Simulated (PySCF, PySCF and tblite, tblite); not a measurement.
# C₇H₁₁+: a path driven as a shift of bonds, and NMR exchange

Aim: the barrier and rate of a shift of bonds in C₇H₁₁+ (`C=C[C+]1CC[C@H]1C`), and what it does to NMR lines.

Computed with tblite 0.8.0 (tight binding) and PySCF 2.14.0 (DFT, with response routines of our own); each step states its level. Atoms count from 0 throughout.

## 1. The starting structure

18 atoms, charge 1, multiplicity 1; geometry from: force field or distance geometry start.

Bonds of the start (Å): C0–C1 1.34, C0–H7 1.09, C0–H8 1.07, C1–C2 1.45, C1–H9 1.10, C2–C3 1.47, C2–C5 1.50, C3–C4 1.50, C3–H10 1.13, C3–H11 1.11, C4–C5 1.51, C4–H12 1.12, C4–H13 1.11, C5–C6 1.52, C5–H14 1.10, C6–H15 1.11, C6–H16 1.13, C6–H17 1.10.

## 2. GFN2-xTB relaxation, start minimum

The job: settings as JSON, then the geometry in Å.

```
{"job": {"xc": "GFN2-xTB", "basis": "xTB", "kind": "relax"}, "charge": 1, "multiplicity": 1}
C      2.817000     0.573000    -0.115600
C      1.606400     0.866800     0.388400
C      0.475400    -0.033600     0.255700
C     -0.080800    -1.257200     0.859300
C     -1.183100    -1.342900    -0.147600
C     -0.696400    -0.010700    -0.678500
C     -1.700600     1.089100    -0.390000
H      2.945100    -0.357900    -0.661400
H      3.668200     1.210500    -0.020100
H      1.453400     1.799000     0.960100
H     -0.514000    -1.060300     1.885300
H      0.660900    -2.086600     0.851400
H     -2.184300    -1.299900     0.347200
H     -1.061700    -2.133600    -0.921500
H     -0.371900    -0.007300    -1.733800
H     -1.162900     2.035000    -0.192100
H     -2.280500     0.838000     0.542200
H     -2.399100     1.184900    -1.240600
```

Command:

```
$ OMP_NUM_THREADS=1 python ens_run.py task.json out
```

The driver reads the study from task.json and runs its stages one after another.

What it wrote:

```text
step      E/eV     max force
  0    -545.60029    1.992
  1    -545.76490    0.916
  2    -545.84893    0.820
  3    -545.92716    0.666
  4    -545.97628    0.510
  5    -546.00810    0.438
  6    -546.03954    0.457
  7    -546.06039    0.314
  8    -546.07145    0.258
  9    -546.07953    0.205
 10    -546.08860    0.230
 11    -546.09980    0.267
 12    -546.11107    0.264
 13    -546.12091    0.233
 14    -546.13074    0.319
 15    -546.14136    0.297
 16    -546.15076    0.279
 17    -546.15794    0.225
 18    -546.16407    0.232
 19    -546.17064    0.253
 20    -546.17840    0.274
 21    -546.18679    0.281
 22    -546.19531    0.239
 23    -546.20442    0.298
 24    -546.21476    0.244
 25    -546.22646    0.281
 26    -546.24030    0.339
 27    -546.25912    0.407
 28    -546.28525    0.589
 29    -546.31659    0.550
 30    -546.34771    0.355
 31    -546.31451    1.122
 32    -546.37535    0.306
 33    -546.38422    0.268
 34    -546.40507    0.414
 35    -546.41643    0.418
 36    -546.42856    0.234
 37    -546.43594    0.201
 38    -546.44298    0.223
 39    -546.44972    0.302
 40    -546.45836    0.263
 41    -546.46514    0.192
 42    -546.47017    0.181
 43    -546.47427    0.170
 44    -546.48055    0.204
 45    -546.48573    0.221
 46    -546.48979    0.188
 47    -546.49389    0.150
 48    -546.49776    0.147
 49    -546.50148    0.114
 50    -546.50395    0.101
 51    -546.50636    0.105
 52    -546.50828    0.101
 53    -546.51021    0.156
 54    -546.51165    0.091
 55    -546.51310    0.111
 56    -546.51450    0.097
 57    -546.51609    0.083
 58    -546.51739    0.073
 59    -546.51832    0.060
 60    -546.51903    0.055
 61    -546.51980    0.060
 62    -546.52063    0.080
 63    -546.52142    0.090
 64    -546.52216    0.088
 65    -546.52288    0.089
 66    -546.52361    0.084
 67    -546.52428    0.070
 68    -546.52482    0.058
 69    -546.52531    0.053
 70    -546.52584    0.052
 71    -546.52642    0.060
 72    -546.52697    0.047
 73    -546.52741    0.046
 74    -546.52778    0.055
 75    -546.52815    0.056
 76    -546.52854    0.050
 77    -546.52889    0.043
 78    -546.52914    0.035
 79    -546.52932    0.031
 80    -546.52952    0.038
 81    -546.52979    0.044
 82    -546.53009    0.040
 83    -546.53035    0.030
 84    -546.53052    0.022
 85    -546.53062    0.024
 86    -546.53071    0.022
 87    -546.53080    0.020
 88    -546.53087    0.026
 89    -546.53095    0.029
 90    -546.53104    0.026
 91    -546.53114    0.025
 92    -546.53123    0.022
 93    -546.53129    0.015
 94    -546.53132    0.013
 95    -546.53135    0.010
 96    -546.53137    0.013
 97    -546.53140    0.014
 98    -546.53144    0.016
 99    -546.53150    0.018
100    -546.53157    0.020
101    -546.53165    0.026
102    -546.53174    0.024
103    -546.53182    0.018
104    -546.53188    0.017
105    -546.53194    0.017
106    -546.53199    0.020
107    -546.53203    0.015
108    -546.53207    0.015
109    -546.53211    0.016
110    -546.53218    0.022
111    -546.53225    0.023
112    -546.53234    0.024
113    -546.53243    0.027
114    -546.53255    0.024
115    -546.53271    0.031
116    -546.53289    0.028
117    -546.53304    0.031
118    -546.53316    0.033
119    -546.53327    0.026
120    -546.53339    0.022
121    -546.53349    0.023
122    -546.53357    0.020
123    -546.53363    0.022
124    -546.53368    0.014
125    -546.53372    0.013
126    -546.53375    0.011
127    -546.53377    0.010
128    -546.53379    0.010
129    -546.53380    0.009
130    -546.53381    0.008
131    -546.53383    0.007
132    -546.53383    0.006
133    -546.53384    0.005
134    -546.53384    0.005
135    -546.53385    0.005
136    -546.53385    0.005
137    -546.53386    0.005
138    -546.53386    0.005
139    -546.53387    0.005
140    -546.53387    0.005
141    -546.53388    0.006
142    -546.53389    0.008
143    -546.53390    0.009
144    -546.53391    0.010
145    -546.53393    0.012
146    -546.53396    0.012
147    -546.53397    0.009
148    -546.53398    0.007
149    -546.53399    0.006
150    -546.53399    0.005
151    -546.53400    0.004
152    -546.53400    0.004
153    -546.53400    0.003
154    -546.53400    0.002
```

Relaxing gained 0.934 eV and moved the atoms by 0.79 Å on average (rms).

## 3. Relaxed scan, to the middle

The job: settings as JSON, then the geometry in Å.

```
{"job": {"xc": "GFN2-xTB", "basis": "xTB", "coordinate": [["d", [15, 6], 1], ["d", [15, 2], -1]], "kind": "drive"}, "charge": 1, "multiplicity": 1}
C      2.698108     0.538861     0.619486
C      1.529453     0.841657     0.011851
C      0.469352    -0.075001    -0.099059
C      0.246749    -1.446416     0.373938
C     -1.220858    -1.338402    -0.072989
C     -0.880724     0.047951    -0.664728
C     -1.730327     1.269964    -0.318677
H      2.874935    -0.425861     1.070761
H      3.501198     1.256258     0.678061
H      1.382276     1.822570    -0.423060
H      0.425667    -1.599135     1.441522
H      0.836993    -2.210727    -0.138063
H     -1.923656    -1.284931     0.753885
H     -1.561339    -2.089304    -0.779600
H     -0.820300     0.002038    -1.761027
H     -1.308082     2.175694    -0.744592
H     -1.797352     1.386597     0.759687
H     -2.730852     1.134504    -0.719054
```

What it wrote:

```text
point  coordinate     E/eV
  0     -1.709     -546.52091
  1     -1.561     -546.48655
  2     -1.413     -546.43179
  3     -1.259     -546.35938
  4     -1.102     -546.36166
  5     -0.956     -546.28861
  6     -0.806     -546.19540
  7     -0.652     -546.09296
  8     -0.497     -545.98745
  9     -0.335     -545.89390
 10     -0.177     -545.81700
 11     -0.021     -545.75023
```

The highest point is number 11, 17.8 kcal/mol above the first.

## 4. Relaxed scan, from the middle, back

The job: settings as JSON, then the geometry in Å.

```
{"job": {"xc": "GFN2-xTB", "basis": "xTB", "coordinate": [["d", [15, 6], 1], ["d", [15, 2], -1]], "kind": "drive"}, "charge": 1, "multiplicity": 1}
C      2.538073     0.687133     0.331146
C      1.400426     0.917445    -0.311332
C      0.155526     0.202050    -0.002165
C     -0.032102    -1.143498     0.688046
C     -1.214311    -1.457364    -0.250882
C     -1.007885    -0.098113    -0.920855
C     -1.464250     1.026569    -0.045726
H      2.615846    -0.025115     1.136021
H      3.443012     1.197722     0.053535
H      1.348433     1.637310    -1.116885
H     -0.232783    -1.128144     1.756357
H      0.826970    -1.785568     0.503015
H     -2.181047    -1.591995     0.228265
H     -1.031737    -2.299656    -0.911056
H     -1.008790     0.029659    -1.993801
H     -0.469669     1.048982     0.716017
H     -2.266815     0.812869     0.654007
H     -1.497459     2.006210    -0.509570
```

What it wrote:

```text
point  coordinate     E/eV
  0     -0.197     -545.82671
  1     -0.356     -545.90525
  2     -0.514     -545.99873
  3     -0.669     -546.10385
  4     -0.819     -546.20042
  5     -0.971     -546.29582
  6     -1.119     -546.37181
  7     -1.268     -546.43302
```

## 5. Relaxed scan, from the middle, on

job is that of step 4.

What it wrote:

```text
point  coordinate     E/eV
  0      0.118     -545.69459
  1      0.288     -545.64213
  2      0.471     -545.65404
  3      0.640     -545.73028
  4      0.795     -545.81381
  5      0.935     -545.85203
  6      1.068     -545.82991
  7      1.207     -545.78258
```

The highest point is number 1, 1.2 kcal/mol above the first.

## 6. Nudged elastic band, leg 1

The job: settings as JSON, then the geometry in Å.

```
{"job": {"xc": "GFN2-xTB", "basis": "xTB", "kind": "neb"}, "charge": 1, "multiplicity": 1}
C      2.721160     0.624437     0.354409
C      1.497555     0.871121    -0.163742
C      0.454369    -0.070735    -0.133997
C      0.305350    -1.417706     0.429337
C     -1.197117    -1.362312     0.105558
C     -0.941403    -0.004695    -0.586783
C     -1.786203     1.218670    -0.233460
H      2.959260    -0.311265     0.837523
H      3.508591     1.359726     0.305440
H      1.289972     1.823871    -0.634983
H      0.578608    -1.507162     1.484000
H      0.867734    -2.197820    -0.090129
H     -1.828128    -1.276063     0.985840
H     -1.578326    -2.157876    -0.527461
H     -0.973719    -0.108523    -1.680276
H     -1.762802     1.393512     0.838892
H     -2.814157     1.043161    -0.537233
H     -1.423239     2.106966    -0.742710
```

What it wrote:

```text
image   E - E0 / eV
  0       0.0000
  1       0.0143
  2       0.0747
  3       0.1806
  4       0.2566
  5       0.9061
  6       0.6787
```

The run did not converge, so its numbers are no properties of the molecule.

## 7. Saddle search, leg 1

The job: settings as JSON, then the geometry in Å.

```
{"job": {"xc": "GFN2-xTB", "basis": "xTB", "kind": "saddle"}, "charge": 1, "multiplicity": 1}
C      2.526338     0.670887     0.282665
C      1.370793     0.917912    -0.310090
C      0.100380     0.271336     0.116345
C     -0.061966    -1.137259     0.719484
C     -1.188590    -1.462987    -0.275956
C     -1.008889    -0.087640    -0.907061
C     -1.492389     1.013824    -0.086460
H      2.611722     0.010871     1.130397
H      3.437357     1.120981    -0.068788
H      1.294107     1.584337    -1.158189
H     -0.310095    -1.181966     1.776907
H      0.831069    -1.731377     0.540516
H     -2.169069    -1.632783     0.160887
H     -0.958783    -2.283891    -0.947438
H     -0.863137     0.050970    -1.968098
H     -0.381290     1.037206     0.848147
H     -2.261292     0.828552     0.654640
H     -1.476267     2.011027    -0.507910
```

What it wrote:

```text
step      E/eV     max force
  0    -545.64213   0.2282
  1    -545.63874   0.1039
  2    -545.63935   0.0443
  3    -545.63953   0.0632
  4    -545.63964   0.0097
  5    -545.63965   0.0042
  6    -545.63966   0.0000
lowest wavenumbers (cm-1): -601.0 68.3 151.8 206.1 358.3 380.4
```

Point group C1; 1 imaginary mode, 601i cm⁻¹, carried by H15, C2, C6. Steps downhill from it reached both ends.

## 8. DFT refinement, start: PBE0-D3(BJ)/def2-SVP

The job: settings as JSON, then the geometry in Å.

```
{"job": {"xc": "PBE0", "basis": "def2-SVP", "kind": "refine"}, "charge": 1, "multiplicity": 1}
C      2.721160     0.624437     0.354409
C      1.497555     0.871121    -0.163742
C      0.454369    -0.070735    -0.133997
C      0.305350    -1.417706     0.429337
C     -1.197117    -1.362312     0.105558
C     -0.941403    -0.004695    -0.586783
C     -1.786203     1.218670    -0.233460
H      2.959260    -0.311265     0.837523
H      3.508591     1.359726     0.305440
H      1.289972     1.823871    -0.634983
H      0.578608    -1.507162     1.484000
H      0.867734    -2.197820    -0.090129
H     -1.828128    -1.276063     0.985840
H     -1.578326    -2.157876    -0.527461
H     -0.973719    -0.108523    -1.680276
H     -1.762802     1.393512     0.838892
H     -2.814157     1.043161    -0.537233
H     -1.423239     2.106966    -0.742710
```

What it wrote:

```text
step      E/eV     max force
  0     -7415.45553   0.6066
  1     -7415.52004   0.1479
  2     -7415.52447   0.1889
  3     -7415.52720   0.1839
  4     -7415.53069   0.1989
  5     -7415.53689   0.1602
  6     -7415.53856   0.0769
  7     -7415.53805   0.2280
  8     -7415.54017   0.0886
  9     -7415.54051   0.1013
 10     -7415.54122   0.0448
 11     -7415.54128   0.0687
 12     -7415.54160   0.0233
 13     -7415.54166   0.0110
```

Wall time 3.2 min (1 thread of Arm Neoverse V1, shared host); peak memory 0.62 GiB.

The energy fell by 0.086 eV, and the atoms moved 0.29 Å (root mean square).

DFT refinement, saddle of leg 1: PBE0-D3(BJ)/def2-SVP:

The job: settings as JSON, then the geometry in Å.

```
{"job": {"xc": "PBE0", "basis": "def2-SVP", "kind": "refine"}, "charge": 1, "multiplicity": 1}
C      2.532764     0.611412     0.213187
C      1.350440     0.940883    -0.274033
C      0.075528     0.308343     0.172359
C     -0.089928    -1.105681     0.766395
C     -1.154162    -1.466338    -0.283203
C     -0.992706    -0.087140    -0.905204
C     -1.511369     1.004419    -0.110814
H      2.660458    -0.122195     0.991065
H      3.429640     1.069539    -0.163279
H      1.248280     1.683634    -1.052876
H     -0.400478    -1.145131     1.807435
H      0.823277    -1.682526     0.647729
H     -2.148283    -1.674609     0.104334
H     -0.860231    -2.274325    -0.945646
H     -0.783081     0.053561    -1.955762
H     -0.398335     1.071602     0.894627
H     -2.284287     0.812619     0.624745
H     -1.497525     2.001931    -0.531061
```

What it wrote:

```text
step      E/eV     max force
  0     -7414.37567   1.2896
  1     -7414.48011   0.1245
  2     -7414.47606   0.2511
  3     -7414.48107   0.0871
  4     -7414.48179   0.0283
  5     -7414.48176   0.0153
  6     -7414.48177   0.0158
  7     -7414.48177   0.0041
```

Wall time 1.9 min (1 thread of Arm Neoverse V1, shared host); peak memory 0.62 GiB.

The energy fell by 0.106 eV, and the atoms moved 0.05 Å (root mean square).

## 9. DFT refinement, end: PBE0-D3(BJ)/def2-SVP

The job: settings as JSON, then the geometry in Å.

```
{"job": {"xc": "PBE0", "basis": "def2-SVP", "kind": "refine"}, "charge": 1, "multiplicity": 1}
C      2.436923     0.606097     0.131319
C      1.224409     1.023083    -0.181582
C     -0.045354     0.475335     0.415653
C     -0.111852    -1.080291     0.722683
C     -1.198910    -1.490816    -0.277871
C     -1.040643    -0.170271    -0.937838
C     -1.454935     0.994303    -0.268308
H      2.624682    -0.176753     0.846544
H      3.305783     1.056170    -0.313884
H      1.089837     1.833904    -0.883705
H     -0.365642    -1.282670     1.759475
H      0.844163    -1.539066     0.486405
H     -2.173982    -1.642657     0.179836
H     -0.950056    -2.342020    -0.902508
H     -0.466948    -0.100388    -1.855497
H     -0.206245     0.992794     1.367728
H     -2.280826     0.940550     0.430267
H     -1.342763     1.955684    -0.750636
```

What it wrote:

```text
step      E/eV     max force
  0     -7414.65277   1.2439
  1     -7414.76463   0.3814
  2     -7414.78645   0.2656
  3     -7414.79888   0.2713
  4     -7414.79958   0.5426
  5     -7414.81064   0.3742
  6     -7414.81822   0.3885
  7     -7414.81900   0.4156
  8     -7414.82912   0.3748
  9     -7414.83422   0.1648
 10     -7414.83925   0.2592
 11     -7414.84029   0.2455
 12     -7414.84636   0.2588
 13     -7414.84749   0.1237
 14     -7414.84973   0.1542
 15     -7414.84876   0.3454
 16     -7414.85137   0.0619
 17     -7414.85175   0.1292
 18     -7414.85238   0.1018
 19     -7414.85276   0.0900
 20     -7414.85311   0.0767
 21     -7414.85340   0.0494
 22     -7414.85363   0.0484
 23     -7414.85407   0.0403
 24     -7414.85440   0.0834
```

Wall time 6 min (1 thread of Arm Neoverse V1, shared host); peak memory 0.62 GiB.

**What went wrong.** The run ended before it met its thresholds. Numbers from the part that failed are no properties of the molecule.

## 10. Shieldings, start: PBE0/pcSseg-1

The job: settings as JSON, then the geometry in Å.

```
{"job": {"kind": "nmr", "xc": "PBE0", "basis": "pcSseg-1", "pop": false}, "charge": 1, "multiplicity": 1}
C      2.721160     0.624437     0.354409
C      1.497555     0.871121    -0.163742
C      0.454369    -0.070735    -0.133997
C      0.305350    -1.417706     0.429337
C     -1.197117    -1.362312     0.105558
C     -0.941403    -0.004695    -0.586783
C     -1.786203     1.218670    -0.233460
H      2.959260    -0.311265     0.837523
H      3.508591     1.359726     0.305440
H      1.289972     1.823871    -0.634983
H      0.578608    -1.507162     1.484000
H      0.867734    -2.197820    -0.090129
H     -1.828128    -1.276063     0.985840
H     -1.578326    -2.157876    -0.527461
H     -0.973719    -0.108523    -1.680276
H     -1.762802     1.393512     0.838892
H     -2.814157     1.043161    -0.537233
H     -1.423239     2.106966    -0.742710
```

What it wrote:

```text
coarse grid: 14424 points
cycle   1  E = -272.5786375486  dE =  1.149e+00  |g| = 3.597e-01  |ddm| = 3.790e+00
cycle   2  E = -272.5637031228  dE =  1.493e-02  |g| = 4.481e-01  |ddm| = 8.516e-01
cycle   3  E = -272.6116514074  dE = -4.795e-02  |g| = 6.885e-02  |ddm| = 4.232e-01
cycle   4  E = -272.6123746294  dE = -7.232e-04  |g| = 4.432e-02  |ddm| = 8.973e-02
cycle   5  E = -272.6129024869  dE = -5.279e-04  |g| = 9.114e-03  |ddm| = 4.236e-02
cycle   6  E = -272.6129234078  dE = -2.092e-05  |g| = 2.404e-03  |ddm| = 1.031e-02
cycle   7  E = -272.6129248358  dE = -1.428e-06  |g| = 3.949e-04  |ddm| = 2.850e-03
final grid: 137552 points
cycle   8  E = -272.6555603976  dE = -4.136e-05  |g| = 7.536e-03  |ddm| = 3.668e-02
cycle   9  E = -272.6555589118  dE =  1.486e-06  |g| = 8.014e-03  |ddm| = 1.422e-02
cycle  10  E = -272.6555753328  dE = -1.642e-05  |g| = 9.748e-04  |ddm| = 7.773e-03
cycle  11  E = -272.6555755614  dE = -2.286e-07  |g| = 3.317e-04  |ddm| = 1.115e-03
cycle  12  E = -272.6555755901  dE = -2.870e-08  |g| = 9.586e-05  |ddm| = 3.247e-04
cycle  13  E = -272.6555755923  dE = -2.225e-09  |g| = 2.373e-05  |ddm| = 1.045e-04
cycle  14  E = -272.6555755925  dE = -1.417e-10  |g| = 3.777e-06  |ddm| = 2.871e-05
converged SCF energy = -272.6555755925

GIAO shielding tensors (ppm)
atom      isotropic    diamagn.    paramagn.     s11        s22        s33       span
  0 C       -2.771     255.302    -258.073   -121.405    -59.282    172.373    293.778
  1 C       41.501     254.726    -213.225    -66.226     23.599    167.130    233.357
  2 C     -130.672     264.170    -394.843   -301.743   -233.519    143.245    444.989
  3 C      139.773     253.131    -113.358    114.136    143.433    161.750     47.614
  4 C      158.674     254.552     -95.878    136.613    163.003    176.406     39.793
  5 C      119.416     253.864    -134.448     96.526    113.231    148.490     51.964
  6 C      165.337     246.137     -80.799    144.599    164.170    187.242     42.643
  7 H       22.954      30.214      -7.260     17.424     23.599     27.840     10.416
  8 H       22.901      26.589      -3.688     18.860     23.479     26.365      7.505
  9 H       23.389      31.462      -8.073     20.205     22.136     27.826      7.621
 10 H       27.445      30.067      -2.622     23.052     26.638     32.646      9.594
 11 H       27.449      29.193      -1.745     22.905     26.662     32.779      9.874
 12 H       29.010      31.222      -2.213     26.222     27.562     33.245      7.023
 13 H       28.378      30.073      -1.695     25.269     26.309     33.556      8.287
 14 H       27.257      30.923      -3.666     22.993     27.737     31.041      8.048
 15 H       30.186      30.023       0.163     26.532     28.480     35.545      9.013
 16 H       29.370      27.477       1.892     25.094     27.331     35.685     10.591
 17 H       29.699      29.178       0.522     25.113     27.496     36.489     11.375
```

It took 19 s on 1 thread of Arm Neoverse V1, shared host; peak memory 0.8 GiB.

In short: HOMO -13.69 eV, LUMO -8.71 eV.

(Part 1 of 2 ends here.)
